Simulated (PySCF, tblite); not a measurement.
**C5H9BF2: geometry, infrared bands and NMR shifts**

Aim: predict the infrared bands and NMR shifts of C5H9BF2 (`C=CBCCC(F)F`).

The runs use tblite 0.8.0 and PySCF 2.14.0, with density-fitted response routines of our own; the level of theory stands in each step. All values are computed, except where a source is named. Atoms count from 0, in the outputs and in this text.

**1. The molecule as given**

17 atoms, charge 0, multiplicity 1; geometry from: force field or distance geometry start.

Bonds of the start (Å): C0–C1 1.32, C1–B2 1.57, B2–C3 1.59, C3–C4 1.55, C4–C5 1.52, C5–F6 1.39, C5–F7 1.39, C0–H8 1.09, C0–H9 1.10, C1–H10 1.09, B2–H11 1.19, C3–H12 1.09, C3–H13 1.11, C4–H14 1.11, C4–H15 1.12, C5–H16 1.11.

**2. Optimising the geometry with GFN2-xTB**

Job settings and geometry (Å):

```
{"job": {"kind": "relax", "xc": "GFN2-xTB", "basis": "xTB"}, "charge": 0, "multiplicity": 1}
C     -3.315300    -0.109400     0.427200
C     -2.028700     0.126100     0.614500
B     -1.040100     0.383700    -0.573800
C      0.496700     0.690500    -0.328300
C      1.214600    -0.551300     0.250200
C      2.699900    -0.279000     0.452300
F      2.881500     0.716800     1.399700
F      3.333200    -1.428500     0.896800
H     -3.747500    -0.120100    -0.569200
H     -3.979500    -0.288000     1.281500
H     -1.631300     0.123500     1.633400
H     -1.474100     0.426100    -1.679500
H      0.956500     0.979400    -1.275100
H      0.585800     1.533200     0.386700
H      1.103700    -1.391300    -0.464500
H      0.760100    -0.842900     1.227400
H      3.177600     0.043400    -0.495900
```

The run is started by

```sh
$ OMP_NUM_THREADS=1 python probes_run.py task.json out
```

One launch serves the whole session: the jobs run in the order shown.

Standard output:

```text
step      E/eV     max force
  0    -705.93129    1.360
  1    -705.99800    1.069
  2    -706.03661    0.558
  3    -706.04880    0.196
  4    -706.05198    0.135
  5    -706.05391    0.123
  6    -706.05588    0.101
  7    -706.05703    0.076
  8    -706.05777    0.072
  9    -706.05822    0.051
 10    -706.05856    0.041
 11    -706.05879    0.032
 12    -706.05894    0.028
 13    -706.05906    0.028
 14    -706.05919    0.030
 15    -706.05938    0.039
 16    -706.05959    0.049
 17    -706.05981    0.048
 18    -706.06000    0.036
 19    -706.06019    0.032
 20    -706.06041    0.040
 21    -706.06067    0.039
 22    -706.06095    0.041
 23    -706.06124    0.041
 24    -706.06153    0.045
 25    -706.06184    0.048
 26    -706.06213    0.033
 27    -706.06235    0.030
 28    -706.06252    0.029
 29    -706.06272    0.041
 30    -706.06299    0.042
 31    -706.06330    0.051
 32    -706.06361    0.055
 33    -706.06389    0.049
 34    -706.06420    0.044
 35    -706.06461    0.053
 36    -706.06509    0.056
 37    -706.06560    0.061
 38    -706.06613    0.054
 39    -706.06671    0.082
 40    -706.06741    0.086
 41    -706.06817    0.071
 42    -706.06883    0.061
 43    -706.06938    0.059
 44    -706.06990    0.081
 45    -706.07040    0.069
 46    -706.07078    0.044
 47    -706.07100    0.033
 48    -706.07112    0.042
 49    -706.07126    0.042
 50    -706.07153    0.039
 51    -706.07177    0.034
 52    -706.07197    0.030
 53    -706.07212    0.027
 54    -706.07226    0.029
 55    -706.07241    0.029
 56    -706.07255    0.028
 57    -706.07267    0.034
 58    -706.07280    0.036
 59    -706.07296    0.038
 60    -706.07313    0.030
 61    -706.07328    0.030
 62    -706.07343    0.033
 63    -706.07363    0.035
 64    -706.07394    0.046
 65    -706.07436    0.053
 66    -706.07474    0.041
 67    -706.07504    0.045
 68    -706.07533    0.043
 69    -706.07568    0.054
 70    -706.07608    0.051
 71    -706.07639    0.054
 72    -706.07668    0.039
 73    -706.07691    0.030
 74    -706.07717    0.025
 75    -706.07729    0.020
 76    -706.07740    0.020
 77    -706.07748    0.022
 78    -706.07760    0.023
 79    -706.07774    0.029
 80    -706.07793    0.028
 81    -706.07814    0.036
 82    -706.07840    0.037
 83    -706.07869    0.040
 84    -706.07896    0.034
 85    -706.07920    0.034
 86    -706.07943    0.036
 87    -706.07974    0.040
 88    -706.08017    0.054
 89    -706.08071    0.057
 90    -706.08136    0.061
 91    -706.08195    0.057
 92    -706.08292    0.073
 93    -706.08444    0.090
 94    -706.08665    0.114
 95    -706.08891    0.140
 96    -706.07234    0.557
 97    -706.09134    0.074
 98    -706.09177    0.160
 99    -706.09394    0.091
100    -706.09576    0.136
101    -706.09721    0.123
102    -706.09865    0.063
103    -706.10028    0.157
104    -706.10260    0.129
105    -706.10485    0.136
106    -706.10680    0.135
107    -706.10924    0.120
108    -706.10719    0.219
109    -706.10907    0.194
110    -706.10970    0.152
111    -706.11220    0.065
112    -706.11279    0.074
113    -706.11377    0.077
114    -706.11524    0.057
115    -706.11583    0.051
116    -706.11613    0.048
117    -706.11638    0.040
118    -706.11652    0.027
119    -706.11659    0.019
120    -706.11663    0.019
121    -706.11670    0.024
122    -706.11679    0.029
123    -706.11690    0.033
124    -706.11705    0.031
125    -706.11722    0.039
126    -706.11741    0.029
127    -706.11760    0.032
128    -706.11777    0.028
129    -706.11792    0.026
130    -706.11806    0.025
131    -706.11820    0.032
132    -706.11838    0.036
133    -706.11856    0.035
134    -706.11870    0.028
135    -706.11880    0.020
136    -706.11888    0.025
137    -706.11894    0.017
138    -706.11897    0.013
139    -706.11900    0.013
140    -706.11902    0.012
141    -706.11904    0.010
```

Step by step: (not every step is listed)

```
step  energy from step 0 (eV)  largest force (eV/Å)
   0                   0.0000                1.3604
   1                  -0.0667                1.0692
   2                  -0.1053                0.5578
   3                  -0.1175                0.1956
   4                  -0.1207                0.1352
   5                  -0.1226                0.1235
   6                  -0.1246                0.1014
   7                  -0.1257                0.0761
   8                  -0.1265                0.0721
  20                  -0.1291                0.0397
  32                  -0.1323                0.0552
  44                  -0.1386                0.0813
  56                  -0.1413                0.0276
  68                  -0.1440                0.0428
  80                  -0.1466                0.0283
  92                  -0.1516                0.0733
 104                  -0.1713                0.1289
 116                  -0.1848                0.0478
 128                  -0.1865                0.0280
 136                  -0.1876                0.0248
 137                  -0.1876                0.0169
 138                  -0.1877                0.0135
 139                  -0.1877                0.0126
 140                  -0.1877                0.0122
 141                  -0.1878                0.0104
```

Close pairs (by a distance rule), those that changed most:

```
  bond  before (Å)  after (Å)  change (Å)
 C5–F6       1.386      1.358      -0.028
 C5–F7       1.386      1.359      -0.027
C4–H15       1.116      1.091      -0.025
 C1–B2       1.567      1.545      -0.022
C4–H14       1.108      1.091      -0.017
 C3–C4       1.547      1.530      -0.017
 C0–H9       1.097      1.080      -0.017
B2–H11       1.189      1.172      -0.017
```

The final coordinates are the input of the step that follows.

**3. Vibrational analysis with GFN2-xTB**

Job settings and geometry (Å):

```
{"job": {"kind": "ir", "xc": "GFN2-xTB", "basis": "xTB"}, "charge": 0, "multiplicity": 1}
C     -3.296935    -0.254265     0.334766
C     -1.966237    -0.221049     0.428297
B     -1.080812     0.691238    -0.450228
C      0.496386     0.642286    -0.421833
C      1.150257    -0.371051     0.518955
C      2.664641    -0.288804     0.448227
F      3.114146     0.891393     0.947624
F      3.244044    -1.257088     1.205820
H     -3.823628     0.372934    -0.366957
H     -3.912440    -0.903238     0.939782
H     -1.513091    -0.884946     1.156949
H     -1.589995     1.449633    -1.184595
H      0.858172     0.461805    -1.439407
H      0.868564     1.639810    -0.166828
H      0.862580    -1.389846     0.254967
H      0.852974    -0.180592     1.551689
H      3.064378    -0.386190    -0.573859
```

Standard output:

```text
mode    cm-1     km/mol
  1      38.1      0.49
  2      61.9      0.65
  3      90.2      2.43
  4      98.4      1.88
  5     128.5      3.31
  6     206.1      1.79
  7     292.1      0.53
  8     395.5      5.60
  9     430.2     19.05
 10     465.1      1.04
 11     529.8      9.46
 12     544.8      8.53
 13     581.2      0.27
 14     771.3    126.37
 15     836.1      3.64
 16     880.9     68.01
 17     925.7      3.95
 18     938.0     19.96
 19     978.2      7.20
 20    1020.7    155.59
 21    1038.6     16.22
 22    1077.5      0.51
 23    1100.9     28.14
 24    1107.8    101.97
 25    1146.4     58.73
 26    1169.2    161.44
 27    1231.3     11.71
 28    1247.3      1.01
 29    1279.5     24.49
 30    1299.2     49.85
 31    1311.2     16.78
 32    1344.9      3.08
 33    1411.9     22.46
 34    1454.4     21.00
 35    1465.9      4.93
 36    1638.1     74.02
 37    2630.1    122.38
 38    2880.1     40.35
 39    2938.4     26.01
 40    2964.3     18.80
 41    2997.8     27.03
 42    3002.6     16.42
 43    3030.8     44.59
 44    3075.7     31.38
 45    3104.7     46.86
```

Which atoms move in the most intense modes:

```
cm⁻¹  km/mol                                 atoms
 771   126.4                     B2 28 %, H11 26 %
 881    68.0            C4 22 %, H14 18 %, F6 15 %
1021   155.6                      C5 58 %, F7 26 %
1108   102.0   C5 34 %, C4 20 %, C3 13 %, H16 11 %
1146    58.7  H15 22 %, C5 20 %, H14 13 %, C4 12 %
1169   161.4                     B2 55 %, H11 15 %
1638    74.0                      C1 46 %, C0 44 %
2630   122.4                              H11 92 %
```

**4. Nuclear shieldings: PBE0/pcSseg-1**

Settings changed since step 3:

```diff
@@ -1,2 +1,2 @@
-{"job": {"kind": "ir", "xc": "GFN2-xTB", "basis": "xTB"}, "charge": 0, "multiplicity": 1}
+{"job": {"kind": "nmr", "xc": "PBE0", "basis": "pcSseg-1"}, "charge": 0, "multiplicity": 1}
 C     -3.296935    -0.254265     0.334766
```

Method: GIAO PBE0/pcSseg-1 NMR shielding, non-relativistic, gas phase.

Standard output:

```text
coarse grid: 14272 points
cycle   1  E = -419.7922092398  dE =  8.078e-01  |g| = 7.314e-01  |ddm| = 3.474e+00
cycle   2  E = -419.7255494144  dE =  6.666e-02  |g| = 9.965e-01  |ddm| = 1.035e+00
cycle   3  E = -419.8922692165  dE = -1.667e-01  |g| = 8.088e-02  |ddm| = 6.082e-01
cycle   4  E = -419.8934010174  dE = -1.132e-03  |g| = 3.919e-02  |ddm| = 7.942e-02
cycle   5  E = -419.8937549257  dE = -3.539e-04  |g| = 1.233e-02  |ddm| = 3.283e-02
cycle   6  E = -419.8937915751  dE = -3.665e-05  |g| = 3.878e-03  |ddm| = 1.167e-02
cycle   7  E = -419.8937951559  dE = -3.581e-06  |g| = 5.391e-04  |ddm| = 3.501e-03
final grid: 138808 points
cycle   8  E = -419.9525525184  dE = -5.458e-05  |g| = 8.807e-03  |ddm| = 3.175e-02
cycle   9  E = -419.9525460116  dE =  6.507e-06  |g| = 1.088e-02  |ddm| = 1.515e-02
cycle  10  E = -419.9525710720  dE = -2.506e-05  |g| = 1.185e-03  |ddm| = 7.881e-03
cycle  11  E = -419.9525713076  dE = -2.356e-07  |g| = 2.380e-04  |ddm| = 9.614e-04
cycle  12  E = -419.9525713162  dE = -8.617e-09  |g| = 8.856e-05  |ddm| = 1.922e-04
cycle  13  E = -419.9525713181  dE = -1.854e-09  |g| = 3.308e-05  |ddm| = 8.926e-05
cycle  14  E = -419.9525713184  dE = -2.714e-10  |g| = 8.753e-06  |ddm| = 2.947e-05
converged SCF energy = -419.9525713184

GIAO shielding tensors (ppm)
atom      isotropic    diamagn.    paramagn.     s11        s22        s33       span
  0 C       25.154     252.136    -226.981    -96.530     14.834    157.158    253.688
  1 C       38.051     258.863    -220.812    -89.141     20.431    182.862    272.003
  2 B       25.184     190.718    -165.534    -41.407      2.981    113.978    155.385
  3 C      161.168     253.669     -92.501    137.008    171.999    174.497     37.489
  4 C      151.621     250.104     -98.484    135.630    147.290    171.942     36.312
  5 C       60.709     241.769    -181.060     40.587     66.911     74.628     34.041
  6 F      315.219     471.529    -156.310    226.198    340.989    378.469    152.271
  7 F      302.515     468.632    -166.117    198.749    337.460    371.335    172.586
  8 H       24.842      29.557      -4.715     21.094     24.981     28.452      7.358
  9 H       24.527      28.414      -3.888     21.053     24.521     28.006      6.953
 10 H       24.305      34.104      -9.799     18.662     23.584     30.669     12.007
 11 H       24.663      31.308      -6.645     19.390     26.571     28.029      8.639
 12 H       30.326      32.465      -2.139     25.723     29.222     36.033     10.311
 13 H       29.983      31.776      -1.794     24.805     30.095     35.047     10.242
 14 H       29.801      32.836      -3.035     25.569     29.583     34.253      8.684
 15 H       29.536      32.225      -2.689     25.656     29.527     33.427      7.771
 16 H       25.678      28.038      -2.360     23.349     25.202     28.485      5.136
```

It took 44 s on 1 thread of Arm Neoverse N1, shared host; peak memory 0.82 GiB.

The references, computed at this level on geometries of the same kind, shield at (ppm): ¹H TMS 31.72, ¹³C TMS 186.9, ¹⁹F CFCl3 170.9, ¹¹B BF3·OEt2 100.1. Their shielding less the atom's gives the shift. The references are single molecules in the gas phase, so shifts against H2O, NH3, PH3, H3PO4 or CFCl3 are not on the usual liquid scales and can be off by tens of ppm. Atoms listed in one row are averaged.

```
   atoms                          environment  σ (ppm)  δ (ppm)  δ scaled to CDCl3
      C0                 terminal =CH2 carbon     25.2    161.8              156.0
      C1                            alkene CH     38.1    148.9              143.4
      C5                 sp3 CH bonded to 2 F     60.7    126.2              121.3
      C4                              sp3 CH2    151.6     35.3               32.5
      C3                  sp3 CH2 bonded to B    161.2     25.8               23.2
     H10             hydrogen on an alkene CH    24.30     7.41               7.09
      H9   hydrogen on a terminal =CH2 carbon    24.53     7.19               6.88
     H11    hydrogen on a boron bonded to 2 C    24.66     7.05                  –
      H8   hydrogen on a terminal =CH2 carbon    24.84     6.87               6.59
     H16  hydrogen on an sp3 CH bonded to 2 F    25.68     6.04               5.80
H14, H15               hydrogen on an sp3 CH2    29.67     2.05               2.04
H12, H13   hydrogen on an sp3 CH2 bonded to B    30.15     1.56               1.58
      B2               boron bonded to 2 C, H     25.2     74.9                  –
  F6, F7              fluorine of a CF2 group    308.9   -137.9                  –
```

The scaled column applies a straight-line fit of computed shieldings to shifts measured in CDCl3, and one for carbons that bear F (root-mean-square error 0.16 ppm for H, 1.9 ppm for C).

Charges from the same density, by scheme (e):

```
 atoms  Mulliken    IAO  Hirshfeld  ESP fit
    C0     -0.11  -0.21      -0.04    -0.34
    C1     -0.43  -0.28      -0.12    -0.22
    B2      0.41   0.15       0.16     0.37
    C3     -0.50  -0.41      -0.14    -0.23
    C4     -0.30  -0.29      -0.09    -0.03
    C5      0.54   0.45       0.15     0.39
F6, F7     -0.31  -0.31      -0.11    -0.25
```

Mayer bond orders: C0–C1 1.92, C1–B2 1.02, B2–C3 0.99, C3–C4 1.03, C4–C5 1.02, C5–F6 0.95, C5–F7 0.95.

**5. Results**

| quantity | value |
| --- | --- |
| strongest single infrared mode (GFN2-xTB) | 1169 cm⁻¹, 161 km/mol |
| zero-point energy (GFN2-xTB) | 81.7 kcal/mol |
| ¹³C shifts against TMS (PBE0/pcSseg-1) | 161.8, 148.9, 126.2, 35.3, 25.8 ppm |
| ¹H shifts against TMS (PBE0/pcSseg-1, means over atoms taken as alike) | 7.41, 7.19, 7.05, 6.87, 6.04, 2.05, 1.56 ppm |
| ¹¹B shifts against BF3·OEt2 (PBE0/pcSseg-1) | 74.9 ppm |
| ¹⁹F shifts against CFCl3 (PBE0/pcSseg-1, means over atoms taken as alike) | -137.9 ppm |

What this shows: Relaxing lowered the energy by 0.188 eV in 141 steps; the close pair that moved most is C5–F6, from 1.386 to 1.358 Å. All 45 modes are real, so the xTB geometry is a minimum. The strongest single mode, at 1169 cm⁻¹, moves mainly B2. Unscaled tight-binding wavenumbers are off by several per cent, some by more. Its intensities can rank the bands wrongly. C0 (terminal =CH2 carbon) lies farthest downfield among carbon, at 161.8 ppm; an sp2 carbon of a C=C bond. H10 (hydrogen on an alkene CH) lies farthest downfield among hydrogen, at 7.41 ppm; attached to an sp2 carbon and in the plane of the double bond. At PBE0/pcSseg-1: Shielding is most anisotropic at C1 (span 272 ppm, paramagnetic term -221 ppm).
